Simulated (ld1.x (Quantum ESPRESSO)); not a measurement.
**Pseudopotential generation for scandium: ultrasoft, PBE**

Task: generate the file, and judge it by its errors in other configurations, its logarithmic derivatives, its ghosts and its cutoff.

Program: ld1.x (Quantum ESPRESSO) 7.5. Reference atom: PBE, scalar-relativistic, spherical and spin-unpolarised. All values are calculated.

## 1. Settings

The settings as typed:

```json
{"element": "scandium (Sc, Z = 21)", "type": "ultrasoft", "frozen core": "[Ne]", "valence charge": "11", "reference configuration": "3s2 3p6 3d1 4s0.5 4p0 (charge +1.5)", "partial waves": "3s (bound): rcut 1.70, rcutus 2.15 bohr; 4s (bound): rcut 1.70, rcutus 2.15 bohr; 3p (bound): rcut 1.55, rcutus 2.05 bohr; 4p (bound, empty): rcut 1.55, rcutus 2.05 bohr; 3d (bound): rcut 2.10, rcutus 2.30 bohr; 3d channel at 0.7 Ry: rcut 2.10, rcutus 2.30 bohr", "local potential": "all-electron potential smoothed inside 1.60 bohr (lloc = -1)", "core correction": "not asked for", "augmentation charge": "PSQ, inside the norm-conserving radii"}
```

An earlier all-electron run gives the scale for the radii.

All-electron outer shells of the reference configuration (PBE, scalar-relativistic, ld1.x):

```csv
shell,level (eV),outermost node (bohr),outermost maximum (bohr)
2p,-399.34,–,0.23
3s,-66.06,0.42,0.92
3p,-44.63,0.39,0.97
3d,-13.80,–,1.08
4s,-12.74,1.31,2.84
4p,-9.00,1.46,3.38
4f,-2.41,–,7.25
```

## 2. The generation run

Sc.in

```
 &input
   title='Sc', zed=21., rel=1, dft='PBE', iswitch=3,
   config='[Ar] 3d1 4s0.5 4p0',
   nld=3, rlderiv=2.50, eminld=-7.0, emaxld=5.0, deld=0.02
 /
 &inputp
   pseudotype=3, tm=.true., lloc=-1, rcloc=1.60,
   nlcc=.false.,
   which_augfun='PSQ', rmatch_augfun_nc=.true.,
   file_pseudopw='Sc.UPF', file_wfcaegen='ae.wfc', file_wfcncgen='nc.wfc', file_beta='beta', file_chi='chi', file_wfcusgen='us.wfc'
 /
6
3S  1  0   2.00   0.00  1.70  2.15  0.0
4S  2  0   0.50   0.00  1.70  2.15  0.0
3P  2  1   6.00   0.00  1.55  2.05  0.0
4P  3  1   0.00   0.00  1.55  2.05  0.0
3D  3  2   1.00   0.00  2.10  2.30  0.0
3D  3  2   0.00   0.70  2.10  2.30  0.0
 &test
   configts(1)='3s2 3p6 3d1 4s0.5 4p0'
 /
```

On the command line:

```console
$ ld1.x < Sc.in > Sc.out
```

The output, Sc.out (without the banner and most projector matrices):

```text
     Program LD1 v.7.5
     --------------------------- All-electron run ----------------------------

     Sc
     scalar relativistic calculation

     atomic number is 21.00
     dft =PBE   lsd =0 sic =0 latt =0  beta=0.20 tr2=1.0E-14
     Exchange-correlation= PBE
                           (   1   4   3   4   0   0   0)
     mesh =1173 r(mesh) = 100.03074 a.u. xmin = -7.00 dx = 0.01250
     1 Ry =  13.60569312 eV, c = 137.03599908

     n l     nl                  e(Ry)          e(Ha)          e(eV)
     1 0     1S 1( 2.00)      -324.0204      -162.0102     -4408.5222
     2 0     2S 1( 2.00)       -35.6757       -17.8378      -485.3920
     2 1     2P 1( 6.00)       -29.3509       -14.6754      -399.3392
     3 0     3S 1( 2.00)        -4.8553        -2.4276       -66.0595
     3 1     3P 1( 6.00)        -3.2803        -1.6402       -44.6312
     3 2     3D 1( 1.00)        -1.0141        -0.5070       -13.7975
     4 0     4S 1( 0.50)        -0.9362        -0.4681       -12.7375
     4 1     4P 1( 0.00)        -0.6612        -0.3306        -8.9968

     final scf error:  9.7E-15 reached in  23 iterations

     Etot =   -1527.195755 Ry,    -763.597877 Ha,  -20778.556778 eV

     Ekin =    1538.839577 Ry,     769.419788 Ha,   20936.979050 eV
     Encl =   -3612.343727 Ry,   -1806.171863 Ha,  -49148.440201 eV
     Eh   =     623.586068 Ry,     311.793034 Ha,    8484.320671 eV
     Exc  =     -77.277673 Ry,     -38.638836 Ha,   -1051.416299 eV

     normalization and overlap integrals

     s(1S/1S) =  1.000000  <r> =   0.0730  <r2> =    0.0072  r(max) =   0.0476
     s(2S/2S) =  1.000000  <r> =   0.3435  <r2> =    0.1396  r(max) =   0.2845
     s(2P/2P) =  1.000000  <r> =   0.3076  <r2> =    0.1169  r(max) =   0.2329
     s(3S/3S) =  1.000000  <r> =   1.0743  <r2> =    1.3310  r(max) =   0.9213
     s(3P/3P) =  1.000000  <r> =   1.1655  <r2> =    1.5990  r(max) =   0.9685
     s(3D/3D) =  1.000000  <r> =   1.6327  <r2> =    3.4395  r(max) =   1.0838
     s(4S/4S) =  1.000000  <r> =   3.2251  <r2> =   11.7795  r(max) =   2.8377
     s(4P/4P) =  1.000000  <r> =   3.8803  <r2> =   17.0888  r(max) =   3.3803

     ------------------------ End of All-electron run ------------------------

     --------------------- Generating US pseudopotential ---------------------

      Generating local potential from pseudized AE potential:
      Matching radius rcloc =   1.6000

      Local pseudo, rcloc= 1.617 Estimated cut-off energy=     9.08 Ry
      Wfc-us  3S rcutus= 2.129  Estimated cut-off energy=    12.47 Ry
      Wfc-us  4S rcutus= 2.129  Estimated cut-off energy=    25.91 Ry
      Wfc-us  3P rcutus= 2.025  Estimated cut-off energy=    20.74 Ry
      Wfc-us  4P rcutus= 2.025  Estimated cut-off energy=    39.41 Ry
      Wfc-us  3D rcutus= 2.294  Estimated cut-off energy=    22.07 Ry
      Wfc-us  3D rcutus= 2.294  Estimated cut-off energy=    41.25 Ry

      Problem with multipole  4  1:  6  2 l3=  3     -0.0000150

     Q pseudized with Bessel functions
     Expected ecutrho=     155.9226 due to l1=  1   l2=  2

     ------------------- End of pseudopotential generation -------------------

     [... the all-electron block is printed once more ...]


     Computing logarithmic derivative in   2.48867
     Computing logarithmic derivative in   2.48867
     Computing the partial wave expansion
     R is outside the sphere for l=    0 j= 0.00
     R is outside the sphere for l=    0 j= 0.00
     R is outside the sphere for l=    1 j= 0.00
     R is outside the sphere for l=    1 j= 0.00
     R is outside the sphere for l=    2 j= 0.00
     R is outside the sphere for l=    2 j= 0.00

     ---------------------- Testing the pseudopotential ----------------------

     Sc
     scalar relativistic calculation

     atomic number is 21.00   valence charge is 11.00
     dft =PBE   lsd =0 sic =0 latt =0  beta=0.20 tr2=1.0E-14
     mesh =1173 r(mesh) = 100.03074 xmin = -7.00 dx = 0.01250

     n l     nl             e AE (Ry)        e PS (Ry)    De AE-PS (Ry)
     1 0     3S   1( 2.00)       -4.85528       -4.85527       -0.00001
     2 1     3P   1( 6.00)       -3.28033       -3.28032       -0.00001
     3 2     3D   1( 1.00)       -1.01410       -1.01409       -0.00001
     2 0     4S   1( 0.50)       -0.93619       -0.93619       -0.00000
     3 1     4P   1( 0.00)       -0.66125       -0.66125       -0.00000

     eps = 3.7E-17  iter =  4

     Etot =   -1527.195755 Ry,    -763.597877 Ha,  -20778.556778 eV
     Etotps =   -93.202388 Ry,     -46.601194 Ha,   -1268.083087 eV

     Ekin =      19.407278 Ry,       9.703639 Ha,     264.049468 eV
     Encl =    -180.863993 Ry,     -90.431996 Ha,   -2460.779985 eV
     Ehrt =      65.737365 Ry,      32.868682 Ha,     894.402408 eV
     Ecxc =     -11.413405 Ry,      -5.706703 Ha,    -155.287292 eV
     Epseu=      13.930368 Ry,       6.965184 Ha,     189.532313 eV

     ---------------------- End of pseudopotential test ----------------------
```

Run time: 1.3 s. Hardware: 1 thread of Neoverse-V1, shared host. (Generation and the later configuration tests together.)

All-electron and pseudo partial waves u(r) = r·R(r), from the program's wave files:

```csv
r (bohr),3s AE,3s PS
0.115,-0.1363,0.1793
0.230,-0.5583,0.3509
0.345,-0.3177,0.5072
0.460,0.1507,0.6420
0.575,0.5765,0.7504
0.690,0.8704,0.8291
0.805,1.0278,0.8766
0.920,1.0756,0.8934
1.035,1.0477,0.8816
1.150,0.9737,0.8449
1.265,0.8759,0.7882
1.380,0.7694,0.7170
1.495,0.6641,0.6371
1.610,0.5654,0.5541
1.725,0.4763,0.4729
1.840,0.3978,0.3974
1.955,0.3300,0.3301
2.070,0.2722,0.2722
2.185,0.2234,0.2234
2.300,0.1827,0.1827
2.415,0.1489,0.1489
2.530,0.1210,0.1210
2.645,0.0980,0.0980
2.760,0.0792,0.0792
2.875,0.0639,0.0639
2.990,0.0514,0.0514
```

## 3. Transferability test

Sc.test.in

```
 &input
   title='Sc', zed=21., rel=1, dft='PBE', iswitch=2,
   config='[Ar] 3d1 4s0.5 4p0'
 /
 &test
   file_pseudo='Sc.UPF', nconf=8,
   configts(1)='3s2 3p6 3d1 4s0.5 4p0',
   configts(2)='3s2 3p6 3d1 4s2 4p0',
   configts(3)='3s2 3p6 3d1 4s1 4p0',
   configts(4)='3s2 3p6 3d1 4s0 4p0',
   configts(5)='3s2 3p5 3d1 4s2 4p0',
   configts(6)='3s2 3p6 3d1 4s1.5 4p0',
   configts(7)='3s2 3p6 3d0 4s2 4p0',
   configts(8)='3s2 3p6 3d2 4s0 4p0'
 /
```

On the command line:

```console
$ ld1.x < Sc.test.in > Sc.test.out
```

Sc.test.out, the pseudopotential blocks:

```text
     ---------------------- Testing the pseudopotential ----------------------

     Sc
     scalar relativistic calculation

     atomic number is 21.00   valence charge is 11.00
     dft =PBE   lsd =0 sic =0 latt =0  beta=0.20 tr2=1.0E-14
     mesh =1173 r(mesh) = 100.03074 xmin = -7.00 dx = 0.01250

     n l     nl             e AE (Ry)        e PS (Ry)    De AE-PS (Ry)
     1 0     3S   1( 2.00)       -4.85528       -4.85527       -0.00001
     2 1     3P   1( 6.00)       -3.28033       -3.28032       -0.00001
     3 2     3D   1( 1.00)       -1.01410       -1.01409       -0.00001
     2 0     4S   1( 0.50)       -0.93619       -0.93619       -0.00000
     3 1     4P   1( 0.00)       -0.66125       -0.66125       -0.00000

     eps = 3.7E-17  iter =  4

     Etot =   -1527.195755 Ry,    -763.597877 Ha,  -20778.556778 eV
     Etotps =   -93.202388 Ry,     -46.601194 Ha,   -1268.083087 eV

     Ekin =      19.407278 Ry,       9.703639 Ha,     264.049468 eV
     Encl =    -180.863993 Ry,     -90.431996 Ha,   -2460.779985 eV
     Ehrt =      65.737365 Ry,      32.868682 Ha,     894.402408 eV
     Ecxc =     -11.413405 Ry,      -5.706703 Ha,    -155.287292 eV
     Epseu=      13.930368 Ry,       6.965184 Ha,     189.532313 eV

     ---------------------- End of pseudopotential test ----------------------

     ---------------------- Testing the pseudopotential ----------------------

     Sc
     [...]
     n l     nl             e AE (Ry)        e PS (Ry)    De AE-PS (Ry)
     1 0     3S   1( 2.00)       -4.04529       -4.04449       -0.00080
     2 1     3P   1( 6.00)       -2.47136       -2.47116       -0.00020
     3 2     3D   1( 1.00)       -0.23765       -0.23758       -0.00006
     2 0     4S   1( 2.00)       -0.30744       -0.30740       -0.00004
     3 1     4P   1( 0.00)       -0.10784       -0.11152        0.00368

     eps = 4.0E-15  iter =  9

     Etot =   -1528.114898 Ry,    -764.057449 Ha,  -20791.062354 eV
     Etotps =   -94.121512 Ry,     -47.060756 Ha,   -1280.588404 eV
     dEtot_ae =      -0.919143 Ry
     dEtot_ps =      -0.919124 Ry,   Delta E=      -0.000019 Ry

     [...]
     ---------------------- End of pseudopotential test ----------------------

     ---------------------- Testing the pseudopotential ----------------------

     Sc
     [...]
     n l     nl             e AE (Ry)        e PS (Ry)    De AE-PS (Ry)
     1 0     3S   1( 2.00)       -4.55962       -4.55780       -0.00182
     2 1     3P   1( 6.00)       -2.98553       -2.98427       -0.00127
     3 2     3D   1( 1.00)       -0.73259       -0.73149       -0.00110
     2 0     4S   1( 1.00)       -0.71496       -0.71488       -0.00007
     3 1     4P   1( 0.00)       -0.46454       -0.46600        0.00146

     eps = 5.1E-15  iter =  9

     Etot =   -1527.608007 Ry,    -763.804003 Ha,  -20784.165754 eV
     Etotps =   -93.614635 Ry,     -46.807318 Ha,   -1273.692001 eV
     dEtot_ae =      -0.412252 Ry
     dEtot_ps =      -0.412248 Ry,   Delta E=      -0.000005 Ry

     [...]
     ---------------------- End of pseudopotential test ----------------------

     ---------------------- Testing the pseudopotential ----------------------

     Sc
     [...]
     n l     nl             e AE (Ry)        e PS (Ry)    De AE-PS (Ry)
     1 0     3S   1( 2.00)       -5.17445       -5.17915        0.00470
     2 1     3P   1( 6.00)       -3.59787       -3.60148        0.00361
     3 2     3D   1( 1.00)       -1.31651       -1.31991        0.00340
     2 0     4S   1( 0.00)       -1.16788       -1.16830        0.00042
     3 1     4P   1( 0.00)       -0.86361       -0.86462        0.00100

     eps = 2.4E-15  iter =  9

     Etot =   -1526.669560 Ry,    -763.334780 Ha,  -20771.397535 eV
     Etotps =   -92.676073 Ry,     -46.338036 Ha,   -1260.922208 eV
     dEtot_ae =       0.526195 Ry
     dEtot_ps =       0.526315 Ry,   Delta E=      -0.000120 Ry

     [...]
     ---------------------- End of pseudopotential test ----------------------
```

4 tests gave no usable energy difference (3s2 3p5 3d1 4s2 4p0; 3s2 3p6 3d1 4s1.5 4p0; 3s2 3p6 3d0 4s2 4p0; 3s2 3p6 3d2 4s0 4p0); the test run stopped with "negative rho".

The tests as a table, with energies relative to 3s2 3p6 3d1 4s0.5 4p0.

| valence configuration | charge | ΔE all-electron (eV) | error AE − PS (meV) |
| --- | --- | --- | --- |
| 3s2 3p6 3d1 4s2 4p0 | 0 | -12.506 | -0.3 |
| 3s2 3p6 3d1 4s1 4p0 | +1 | -5.609 | -0.1 |
| 3s2 3p6 3d1 4s0 4p0 | +2 | 7.159 | -1.6 |

## 4. Scattering by logarithmic derivatives

Taken from the files of the generation run. The phase is arctan(r·u′/u) with u = r·R, unwrapped, with energies in Ry. A pole is an energy at which the radial function vanishes at the test radius. The pseudo phase is shifted by a multiple of π to meet the all-electron one at the reference energy. Levels narrower than the energy grid can be missing from the poles. Left out: s, p, where the overlap operator is not positive , so their phases aren't trusted. The last column is the largest difference on the grid between −1 and +1 Ry.

| channel | radius (bohr) | reference (Ry) | poles AE | poles PS | window around the reference with phases within 0.05 rad (Ry) | largest difference near zero (rad) |
| --- | --- | --- | --- | --- | --- | --- |
| d | 2.49 | -1.01 | -0.61, 4.69 | -0.61, 3.45 | below 1.4 | 0.003 |

Phases (rad) along the scan:

```csv
E (Ry),d AE,d PS
-7.00,1.410,1.407
-6.48,1.402,1.399
-5.96,1.394,1.391
-5.44,1.384,1.380
-4.92,1.373,1.368
-4.40,1.358,1.354
-3.88,1.340,1.335
-3.36,1.316,1.311
-2.84,1.281,1.276
-2.32,1.224,1.218
-1.80,1.097,1.090
-1.28,0.425,0.416
-0.76,-1.452,-1.454
-0.24,-1.726,-1.728
0.28,-1.875,-1.876
0.80,-2.076,-2.076
1.32,-2.553,-2.587
1.84,-3.638,-3.810
2.36,-4.253,-4.388
2.88,-4.472,-4.591
3.40,-4.579,-4.703
3.92,-4.645,-4.789
4.44,-4.692,-4.876
4.96,-4.732,-4.988
```

## 5. Cutoff and ghost test in a Bessel basis

This step uses the generator's waves and projectors in a separate script. Basis: spherical Bessel functions vanishing at 20 bohr, q² up to the cutoff; potential fixed at the reference.

No cutoffs are read. The overlap operator is not positive in s, p (lowest eigenvalue -8.914), so the test is not defined there. The ghost test is not conclusive.

## 6. Results

| quantity | value |
| --- | --- |
| cutoffs | not determined |
| bound ghosts | not determined |
| largest test error (AE − PS) | -1.6 meV, for 3s2 3p6 3d1 4s0 4p0 (4 tests unsolved) |
| largest phase difference near zero energy, channels read | 0.003 rad |
| lowest eigenvalue of the overlap (Bessel basis) | -8.914 (p) |
| density cutoff estimated by the generator | 156 Ry |

**Reading.** The overlap operator is not positive definite in s, p, so a plane-wave run would break down once the basis is large enough. By total energies transferability is very good where solved: the largest error is 1.6 meV on 7.2 eV, for 3s2 3p6 3d1 4s0 4p0. The test run broke off, so later configurations gave nothing; the verdict rests on few tests. No cutoffs are read. Ghosts could not be judged. Near zero energy the phases of the channels with partial waves that could be evaluated agree within 0.003 rad.
